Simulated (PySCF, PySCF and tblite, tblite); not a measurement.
# C7H9F2+: a path driven as rotation about a bond, and NMR exchange

Aim: the barrier and rate of rotation about a bond in C7H9F2+ (`FCC[C+](CF)C1=CC1`), and what it does to NMR lines.

Programs: PySCF 2.14.0 with density-fitted response routines of our own, and tblite 0.8.0. All values are computed, except where a source is named. Atoms count from 0 throughout.

## (1) The starting structure

18 atoms, charge 1, multiplicity 1; geometry from: force field or distance geometry start.

Bonds of the start (Å): C1–C2 1.54, C1–H10 1.10, C1–H9 1.08, C2–C3 1.50, C2–H11 1.09, C2–H12 1.11, C3–C4 1.49, C3–C6 1.39, C4–F5 1.36, C4–H13 1.10, C4–H14 1.09, C6–C7 1.29, C6–C8 1.43, C7–C8 1.44, C7–H15 1.06, C8–H16 1.08, C8–H17 1.07, F0–C1 1.35.

## (2) GFN2-xTB relaxation, start minimum

What the job is given:

```
{"job": {"xc": "GFN2-xTB", "basis": "xTB", "kind": "relax"}, "charge": 1, "multiplicity": 1}
F     -2.769300     0.630700     0.195700
C     -2.247400    -0.590600    -0.054500
C     -1.032400    -0.810200     0.870100
C      0.079100     0.148900     0.548100
C     -0.074600     1.586000     0.905400
F      1.095700     2.113100     1.343500
C      1.191800    -0.297900    -0.156400
C      1.910300    -1.193300    -0.754900
C      2.430900     0.145600    -0.704500
H     -1.975600    -0.648400    -1.099300
H     -3.020800    -1.341200     0.156800
H     -0.706800    -1.848900     0.780500
H     -1.352800    -0.659200     1.919500
H     -0.383600     2.161500     0.018600
H     -0.815700     1.742300     1.693300
H      2.045800    -2.196700    -1.070100
H      2.384200     0.731900    -1.610900
H      3.232400     0.332700    -0.015600
```

Run with:

```sh
$ OMP_NUM_THREADS=1 python ens_run.py task.json out
```

One launch serves the whole session.

Standard output:

```text
step      E/eV     max force
  0    -774.31938    5.743
  1    -774.28683    5.615
  2    -774.55293    0.687
  3    -774.57182    0.444
  4    -774.59304    0.616
  5    -774.61035    0.460
  6    -774.62102    0.267
  7    -774.62858    0.254
  8    -774.63343    0.238
  9    -774.63784    0.242
 10    -774.64293    0.245
 11    -774.64796    0.180
 12    -774.65162    0.172
 13    -774.65418    0.169
 14    -774.65681    0.165
 15    -774.66074    0.188
 16    -774.66700    0.294
 17    -774.67582    0.367
 18    -774.68601    0.337
 19    -774.69707    0.253
 20    -774.70785    0.250
 21    -774.71774    0.223
 22    -774.72742    0.257
 23    -774.73131    0.413
 24    -774.74305    0.207
 25    -774.74832    0.172
 26    -774.75355    0.114
 27    -774.75493    0.106
 28    -774.75862    0.128
 29    -774.76064    0.124
 30    -774.76259    0.078
 31    -774.76383    0.101
 32    -774.76489    0.091
 33    -774.76613    0.100
 34    -774.76763    0.093
 35    -774.76862    0.066
 36    -774.76935    0.054
 37    -774.77005    0.056
 38    -774.77083    0.074
 39    -774.77171    0.089
 40    -774.77258    0.073
 41    -774.77329    0.065
 42    -774.77388    0.068
 43    -774.77446    0.057
 44    -774.77501    0.058
 45    -774.77543    0.041
 46    -774.77575    0.039
 47    -774.77609    0.045
 48    -774.77650    0.050
 49    -774.77697    0.048
 50    -774.77742    0.061
 51    -774.77785    0.065
 52    -774.77832    0.064
 53    -774.77889    0.077
 54    -774.77948    0.059
 55    -774.77982    0.051
 56    -774.78006    0.036
 57    -774.78029    0.046
 58    -774.78053    0.047
 59    -774.78073    0.030
 60    -774.78087    0.029
 61    -774.78100    0.033
 62    -774.78114    0.033
 63    -774.78134    0.043
 64    -774.78156    0.048
 65    -774.78178    0.038
 66    -774.78197    0.038
 67    -774.78214    0.030
 68    -774.78231    0.030
 69    -774.78248    0.035
 70    -774.78266    0.035
 71    -774.78288    0.037
 72    -774.78309    0.028
 73    -774.78324    0.027
 74    -774.78337    0.025
 75    -774.78348    0.026
 76    -774.78362    0.027
 77    -774.78379    0.028
 78    -774.78395    0.025
 79    -774.78405    0.022
 80    -774.78412    0.019
 81    -774.78419    0.021
 82    -774.78428    0.024
 83    -774.78440    0.023
 84    -774.78453    0.029
 85    -774.78469    0.033
 86    -774.78489    0.036
 87    -774.78518    0.035
 88    -774.78552    0.036
 89    -774.78584    0.040
 90    -774.78610    0.044
 91    -774.78636    0.042
 92    -774.78671    0.044
 93    -774.78715    0.054
 94    -774.78758    0.044
 95    -774.78792    0.038
 96    -774.78823    0.042
 97    -774.78858    0.042
 98    -774.78900    0.043
 99    -774.78934    0.037
100    -774.78957    0.035
101    -774.78976    0.032
102    -774.79004    0.039
103    -774.79031    0.038
104    -774.79055    0.032
105    -774.79077    0.034
106    -774.79110    0.049
107    -774.79162    0.065
108    -774.79234    0.073
109    -774.79303    0.060
110    -774.79370    0.069
111    -774.79429    0.061
112    -774.79508    0.068
113    -774.79566    0.058
114    -774.79621    0.065
115    -774.79651    0.037
116    -774.79679    0.031
117    -774.79704    0.050
118    -774.79732    0.056
119    -774.79759    0.040
120    -774.79802    0.035
121    -774.79828    0.053
122    -774.79871    0.046
123    -774.79907    0.036
124    -774.79934    0.035
125    -774.79954    0.030
126    -774.79971    0.034
127    -774.79986    0.028
128    -774.79999    0.026
129    -774.80009    0.022
130    -774.80018    0.021
131    -774.80028    0.021
132    -774.80038    0.019
133    -774.80048    0.027
134    -774.80057    0.028
135    -774.80065    0.023
136    -774.80075    0.021
137    -774.80086    0.022
138    -774.80098    0.027
139    -774.80106    0.022
140    -774.80113    0.023
141    -774.80123    0.026
142    -774.80138    0.028
143    -774.80157    0.041
144    -774.80177    0.038
145    -774.80197    0.036
146    -774.80220    0.038
147    -774.80245    0.042
148    -774.80272    0.045
149    -774.80298    0.029
150    -774.80324    0.046
151    -774.80349    0.061
152    -774.80375    0.064
153    -774.80401    0.049
154    -774.80430    0.030
155    -774.80441    0.031
156    -774.80461    0.028
157    -774.80470    0.015
158    -774.80474    0.015
159    -774.80477    0.016
160    -774.80479    0.011
161    -774.80482    0.009
162    -774.80483    0.008
163    -774.80484    0.006
164    -774.80485    0.006
165    -774.80485    0.005
166    -774.80486    0.004
167    -774.80486    0.003
168    -774.80486    0.002
```

The energy fell by 0.485 eV, and the atoms moved 0.46 Å (root mean square).

## (3) Relaxed scan, rotation

What the job is given:

```
{"job": {"xc": "GFN2-xTB", "basis": "xTB", "coordinate": [["t", [7, 6, 3, 2], 0.25], ["t", [7, 6, 3, 4], 0.25], ["t", [8, 6, 3, 2], 0.25], ["t", [8, 6, 3, 4], 0.25]], "kind": "drive"}, "charge": 1, "multiplicity": 1}
F     -2.559445     0.787167    -0.225940
C     -2.178461    -0.519292    -0.272467
C     -1.136456    -0.788732     0.841889
C      0.048678     0.084536     0.668286
C     -0.020685     1.469097     1.178974
F      1.119675     2.163518     0.942295
C      1.135322    -0.317913    -0.046598
C      2.008218    -1.217988    -0.518770
C      2.307723     0.139435    -0.936780
H     -1.765828    -0.705256    -1.268320
H     -3.068529    -1.130302    -0.102126
H     -0.859918    -1.841056     0.780976
H     -1.620330    -0.578931     1.797708
H     -0.857209     2.004016     0.691201
H     -0.211429     1.493418     2.262367
H      2.453450    -2.174888    -0.348443
H      1.978455     0.524814    -1.895141
H      3.218012     0.614676    -0.583758
```

Standard output:

```text
point  coordinate     E/eV
  0     76.600     -774.79200
  1     91.900     -774.78439
  2    107.000     -774.80005
  3    121.700     -774.80446
  4    136.400     -774.77303
  5    151.300     -774.72088
  6    166.600     -774.67653
  7    183.100     -774.66097
  8    195.900     -774.50435
  9    211.300     -774.62744
 10    226.800     -774.64632
 11    241.800     -774.66552
```

The highest point is number 8, 6.6 kcal/mol above the first.

## (4) Nudged elastic band, leg 1

The job, as its differences from that of step 3:

```diff
@@ -1,2 +1,2 @@
-{"job": {"xc": "GFN2-xTB", "basis": "xTB", "coordinate": [["t", [7, 6, 3, 2], 0.25], ["t", [7, 6, 3, 4], 0.25], ["t", [8, 6, 3, 2], 0.25], ["t", [8, 6, 3, 4], 0.25]], "kind": "drive"}, "charge": 1, "multiplicity": 1}
+{"job": {"xc": "GFN2-xTB", "basis": "xTB", "kind": "neb"}, "charge": 1, "multiplicity": 1}
 F     -2.559445     0.787167    -0.225940
```

Standard output:

```text
image   E - E0 / eV
  0       0.0000
  1       0.0126
  2       0.0222
  3       0.0200
  4       0.0127
  5       0.0022
  6      -0.0029
```

The highest point is number 2, 0.5 kcal/mol above the first.

## (5) Saddle search, leg 1

What the job is given:

```
{"job": {"xc": "GFN2-xTB", "basis": "xTB", "kind": "saddle"}, "charge": 1, "multiplicity": 1}
F     -2.597638     0.698893    -0.370264
C     -2.171852    -0.593879    -0.369563
C     -1.094115    -0.782825     0.730143
C      0.053730     0.122157     0.492958
C     -0.063214     1.526824     0.924970
F      1.045338     2.253373     0.644846
C      1.152663    -0.264965    -0.230167
C      1.888798    -1.205543    -0.850935
C      2.416787     0.152856    -0.937409
H     -1.778833    -0.809765    -1.366940
H     -3.035727    -1.225767    -0.146035
H     -0.790550    -1.828744     0.704922
H     -1.568328    -0.551828     1.686417
H     -0.917543     1.985459     0.388313
H     -0.276000     1.634536     1.999177
H      2.083301    -2.237549    -1.046530
H      2.322244     0.730965    -1.851462
H      3.330939     0.395802    -0.402441
```

Standard output:

```text
step      E/eV     max force
  0    -774.78271   0.0492
  1    -774.78606   0.0913
  2    -774.78592   0.0362
  3    -774.78692   0.0392
  4    -774.78601   0.0519
  5    -774.78516   0.0801
  6    -774.78540   0.0423
  7    -774.78548   0.0300
  8    -774.78546   0.0022
lowest wavenumbers (cm-1): -70.0 41.4 104.7 120.9 144.7 187.1
```

Point group C1; 1 imaginary mode, 70i cm⁻¹, carried by C8, H15, C7, H16. Steps downhill from it reached both ends.

## (6) Shieldings, start: BHandHLYP/pcSseg-1

What the job is given:

```
{"job": {"kind": "nmr", "xc": "BHandHLYP", "basis": "pcSseg-1", "pop": false}, "charge": 1, "multiplicity": 1}
F     -2.559445     0.787167    -0.225940
C     -2.178461    -0.519292    -0.272467
C     -1.136456    -0.788732     0.841889
C      0.048678     0.084536     0.668286
C     -0.020685     1.469097     1.178974
F      1.119675     2.163518     0.942295
C      1.135322    -0.317913    -0.046598
C      2.008218    -1.217988    -0.518770
C      2.307723     0.139435    -0.936780
H     -1.765828    -0.705256    -1.268320
H     -3.068529    -1.130302    -0.102126
H     -0.859918    -1.841056     0.780976
H     -1.620330    -0.578931     1.797708
H     -0.857209     2.004016     0.691201
H     -0.211429     1.493418     2.262367
H      2.453450    -2.174888    -0.348443
H      1.978455     0.524814    -1.895141
H      3.218012     0.614676    -0.583758
```

Standard output:

```text
coarse grid: 15360 points
cycle   1  E = -470.9707748507  dE =  1.949e+00  |g| = 7.364e-01  |ddm| = 3.738e+00
cycle   2  E = -470.9718550453  dE = -1.080e-03  |g| = 8.235e-01  |ddm| = 1.526e+00
cycle   3  E = -471.0836450976  dE = -1.118e-01  |g| = 9.649e-02  |ddm| = 7.707e-01
cycle   4  E = -471.0848035701  dE = -1.158e-03  |g| = 6.828e-02  |ddm| = 1.538e-01
cycle   5  E = -471.0859917605  dE = -1.188e-03  |g| = 1.433e-02  |ddm| = 8.978e-02
cycle   6  E = -471.0860423843  dE = -5.062e-05  |g| = 3.327e-03  |ddm| = 1.922e-02
cycle   7  E = -471.0860459532  dE = -3.569e-06  |g| = 1.030e-03  |ddm| = 4.932e-03
final grid: 150016 points
cycle   8  E = -471.1389005443  dE = -2.346e-05  |g| = 4.061e-03  |ddm| = 1.784e-02
cycle   9  E = -471.1389010703  dE = -5.261e-07  |g| = 4.038e-03  |ddm| = 6.576e-03
cycle  10  E = -471.1389039077  dE = -2.837e-06  |g| = 3.971e-04  |ddm| = 3.318e-03
cycle  11  E = -471.1389039332  dE = -2.555e-08  |g| = 1.451e-04  |ddm| = 4.316e-04
cycle  12  E = -471.1389039377  dE = -4.471e-09  |g| = 4.533e-05  |ddm| = 1.543e-04
cycle  13  E = -471.1389039382  dE = -5.515e-10  |g| = 1.825e-05  |ddm| = 6.471e-05
converged SCF energy = -471.1389039382

GIAO shielding tensors (ppm)
atom      isotropic    diamagn.    paramagn.     s11        s22        s33       span
  0 F      416.647     475.581     -58.934    354.637    414.400    480.903    126.265
  1 C      102.508     241.146    -138.638     76.005     84.617    146.901     70.896
  2 C      139.098     249.890    -110.792    113.707    142.952    160.636     46.930
  3 C      -63.835     264.450    -328.285   -198.004   -144.521    151.020    349.024
  4 C       93.844     239.891    -146.047     68.026     77.543    135.962     67.936
  5 F      416.431     474.231     -57.800    371.396    420.682    457.214     85.818
  6 C       46.384     257.537    -211.153    -66.807     49.216    156.742    223.549
  7 C      -51.974     258.181    -310.155   -246.476    -99.555    190.109    436.585
  8 C      134.566     251.894    -117.329     73.306    113.290    217.102    143.796
  9 H       27.266      29.353      -2.087     23.566     27.263     30.967      7.401
 10 H       26.309      26.333      -0.023     21.995     25.955     30.978      8.984
 11 H       28.394      30.926      -2.532     23.906     27.536     33.741      9.835
 12 H       28.337      29.471      -1.135     25.140     26.703     33.166      8.026
 13 H       24.775      27.333      -2.558     20.304     23.901     30.121      9.817
 14 H       25.619      26.543      -0.925     21.246     26.427     29.183      7.938
 15 H       18.763      30.579     -11.816      9.845     23.082     23.363     13.518
 16 H       26.943      29.624      -2.681     22.059     25.933     32.836     10.777
 17 H       28.384      27.839       0.544     23.905     25.814     35.432     11.527
```

Wall time 24 s (1 thread of Arm Neoverse V2, shared host); peak memory 0.88 GiB.

In short: HOMO -14.30 eV, LUMO -7.89 eV.

## (7) Shieldings, saddle of leg 1: BHandHLYP/pcSseg-1

What the job is given:

```
{"job": {"kind": "nmr", "xc": "BHandHLYP", "basis": "pcSseg-1", "pop": false}, "charge": 1, "multiplicity": 1}
F     -2.657672     0.660441    -0.315462
C     -2.178023    -0.612144    -0.348964
C     -1.072301    -0.774374     0.727349
C      0.044639     0.156481     0.450593
C     -0.092442     1.559003     0.881538
F      0.953500     2.330620     0.501086
C      1.150588    -0.237253    -0.258897
C      1.854839    -1.200040    -0.885886
C      2.473573     0.124450    -0.872600
H     -1.794096    -0.792337    -1.357336
H     -3.009289    -1.285139    -0.122464
H     -0.742154    -1.812070     0.699826
H     -1.528391    -0.549954     1.693575
H     -1.015014     1.997298     0.455213
H     -0.188315     1.637663     1.976627
H      1.949027    -2.218323    -1.195353
H      2.511375     0.711359    -1.785544
H      3.340156     0.304319    -0.243299
```

Standard output:

```text
coarse grid: 15360 points
cycle   1  E = -470.9677832389  dE =  1.962e+00  |g| = 7.449e-01  |ddm| = 3.755e+00
cycle   2  E = -470.9688616599  dE = -1.078e-03  |g| = 8.312e-01  |ddm| = 1.628e+00
cycle   3  E = -471.0834806196  dE = -1.146e-01  |g| = 9.789e-02  |ddm| = 7.922e-01
cycle   4  E = -471.0845490304  dE = -1.068e-03  |g| = 7.266e-02  |ddm| = 1.584e-01
cycle   5  E = -471.0859021146  dE = -1.353e-03  |g| = 1.439e-02  |ddm| = 9.577e-02
cycle   6  E = -471.0859540154  dE = -5.190e-05  |g| = 3.400e-03  |ddm| = 1.828e-02
cycle   7  E = -471.0859578797  dE = -3.864e-06  |g| = 9.668e-04  |ddm| = 4.991e-03
final grid: 150016 points
cycle   8  E = -471.1382404068  dE = -2.279e-05  |g| = 3.906e-03  |ddm| = 1.920e-02
cycle   9  E = -471.1382410182  dE = -6.114e-07  |g| = 3.795e-03  |ddm| = 5.905e-03
cycle  10  E = -471.1382435898  dE = -2.572e-06  |g| = 4.172e-04  |ddm| = 2.997e-03
cycle  11  E = -471.1382436162  dE = -2.646e-08  |g| = 1.650e-04  |ddm| = 4.423e-04
cycle  12  E = -471.1382436212  dE = -4.975e-09  |g| = 6.840e-05  |ddm| = 2.108e-04
cycle  13  E = -471.1382436225  dE = -1.326e-09  |g| = 1.900e-05  |ddm| = 9.155e-05
cycle  14  E = -471.1382436226  dE = -1.121e-10  |g| = 5.419e-06  |ddm| = 2.771e-05
converged SCF energy = -471.1382436226

GIAO shielding tensors (ppm)
atom      isotropic    diamagn.    paramagn.     s11        s22        s33       span
  0 F      412.957     475.238     -62.281    345.845    411.523    481.504    135.659
  1 C      101.618     241.043    -139.424     75.465     85.348    144.043     68.578
  2 C      138.302     249.143    -110.841    111.671    142.108    161.126     49.456
  3 C      -59.709     264.311    -324.020   -194.997   -136.092    151.963    346.959
  4 C       94.169     239.860    -145.691     63.887     79.925    138.695     74.808
  5 F      419.112     474.400     -55.288    387.277    410.235    459.823     72.546
  6 C       62.621     252.660    -190.038    -68.874     66.036    190.702    259.576
  7 C      -69.404     256.562    -325.966   -259.738   -144.541    196.067    455.805
  8 C      159.523     253.638     -94.115    113.357    134.792    230.421    117.064
  9 H       27.384      29.291      -1.907     23.282     27.575     31.296      8.014
 10 H       26.297      26.313      -0.016     21.974     26.021     30.894      8.920
 11 H       28.239      31.089      -2.850     23.993     27.482     33.241      9.248
 12 H       28.222      29.507      -1.285     24.941     27.120     32.606      7.664
 13 H       24.770      27.069      -2.299     20.065     23.689     30.556     10.491
 14 H       25.355      26.620      -1.265     20.774     26.263     29.028      8.253
 15 H       18.274      30.479     -12.206      8.773     22.510     23.537     14.764
 16 H       28.580      28.975      -0.395     23.491     26.219     36.030     12.540
 17 H       28.584      28.697      -0.113     23.420     26.027     36.304     12.884
```

It took 25 s on 1 thread of Arm Neoverse V2, shared host; peak memory 0.88 GiB.

In short: HOMO -14.28 eV, LUMO -8.17 eV.

## (8) Shieldings, end: BHandHLYP/pcSseg-1

What the job is given:

```
{"job": {"kind": "nmr", "xc": "BHandHLYP", "basis": "pcSseg-1", "pop": false}, "charge": 1, "multiplicity": 1}
F     -2.736094     0.547970    -0.104534
C     -2.212389    -0.707098    -0.075535
C     -1.056695    -0.762387     0.955355
C      0.023692     0.164758     0.538441
C     -0.123326     1.599198     0.861173
F      0.865419     2.349934     0.314199
C      1.115642    -0.261549    -0.151698
C      1.809263    -1.071228    -0.963657
C      2.599070     0.035176    -0.458136
H     -1.871059    -0.944288    -1.087320
H     -3.008167    -1.389519     0.236086
H     -0.705881    -1.792349     1.002285
H     -1.466328    -0.462574     1.921879
H     -1.089952     1.981320     0.488817
H     -0.108514     1.763727     1.950615
H      1.735493    -1.760729    -1.777312
H      2.961461     0.789518    -1.150180
H      3.230653    -0.071857     0.416372
```

Standard output:

```text
coarse grid: 15360 points
cycle   1  E = -470.9696614623  dE =  1.951e+00  |g| = 7.365e-01  |ddm| = 3.748e+00
cycle   2  E = -470.9691553423  dE =  5.061e-04  |g| = 8.283e-01  |ddm| = 1.539e+00
cycle   3  E = -471.0825057720  dE = -1.134e-01  |g| = 9.709e-02  |ddm| = 7.750e-01
cycle   4  E = -471.0836883884  dE = -1.183e-03  |g| = 6.874e-02  |ddm| = 1.458e-01
cycle   5  E = -471.0848912930  dE = -1.203e-03  |g| = 1.424e-02  |ddm| = 8.920e-02
cycle   6  E = -471.0849416194  dE = -5.033e-05  |g| = 3.382e-03  |ddm| = 1.825e-02
cycle   7  E = -471.0849452842  dE = -3.665e-06  |g| = 1.059e-03  |ddm| = 4.975e-03
final grid: 150016 points
cycle   8  E = -471.1379799674  dE = -2.337e-05  |g| = 3.875e-03  |ddm| = 1.843e-02
cycle   9  E = -471.1379805441  dE = -5.767e-07  |g| = 3.796e-03  |ddm| = 6.251e-03
cycle  10  E = -471.1379831378  dE = -2.594e-06  |g| = 4.095e-04  |ddm| = 3.032e-03
cycle  11  E = -471.1379831648  dE = -2.706e-08  |g| = 1.473e-04  |ddm| = 4.429e-04
cycle  12  E = -471.1379831694  dE = -4.555e-09  |g| = 4.756e-05  |ddm| = 1.682e-04
cycle  13  E = -471.1379831700  dE = -6.518e-10  |g| = 1.957e-05  |ddm| = 6.443e-05
converged SCF energy = -471.1379831700

GIAO shielding tensors (ppm)
atom      isotropic    diamagn.    paramagn.     s11        s22        s33       span
  0 F      415.395     475.346     -59.951    352.261    412.589    481.334    129.073
  1 C      103.037     241.232    -138.196     76.524     85.913    146.673     70.149
  2 C      138.991     248.477    -109.486    115.697    139.784    161.493     45.796
  3 C      -62.018     265.009    -327.027   -194.521   -143.214    151.680    346.201
  4 C       94.641     239.855    -145.215     68.714     78.746    136.462     67.749
  5 F      415.198     474.931     -59.732    366.996    420.693    457.906     90.911
  6 C       46.862     256.830    -209.968    -68.079     50.725    157.940    226.019
  7 C      -47.595     255.859    -303.454   -234.870    -97.472    189.556    424.426
  8 C      134.964     252.944    -117.980     73.370    112.218    219.305    145.936
  9 H       27.167      29.583      -2.416     22.913     27.169     31.419      8.507
 10 H       26.317      26.322      -0.004     22.127     25.932     30.893      8.766
 11 H       28.380      30.748      -2.367     24.736     27.653     32.753      8.017
 12 H       28.246      29.262      -1.016     25.046     27.297     32.396      7.349
 13 H       25.093      27.271      -2.178     20.548     24.186     30.545      9.997
 14 H       25.413      26.834      -1.422     21.086     26.325     28.827      7.740
 15 H       18.976      29.986     -11.010     10.197     23.037     23.694     13.497
 16 H       28.411      28.288       0.124     24.010     25.837     35.387     11.377
 17 H       26.971      29.267      -2.296     22.049     25.528     33.338     11.289
```

Wall time 25 s (1 thread of Arm Neoverse V2, shared host); peak memory 0.89 GiB.

Key values: HOMO -14.25 eV, LUMO -7.89 eV.

(Continued in part 2 of 2.)
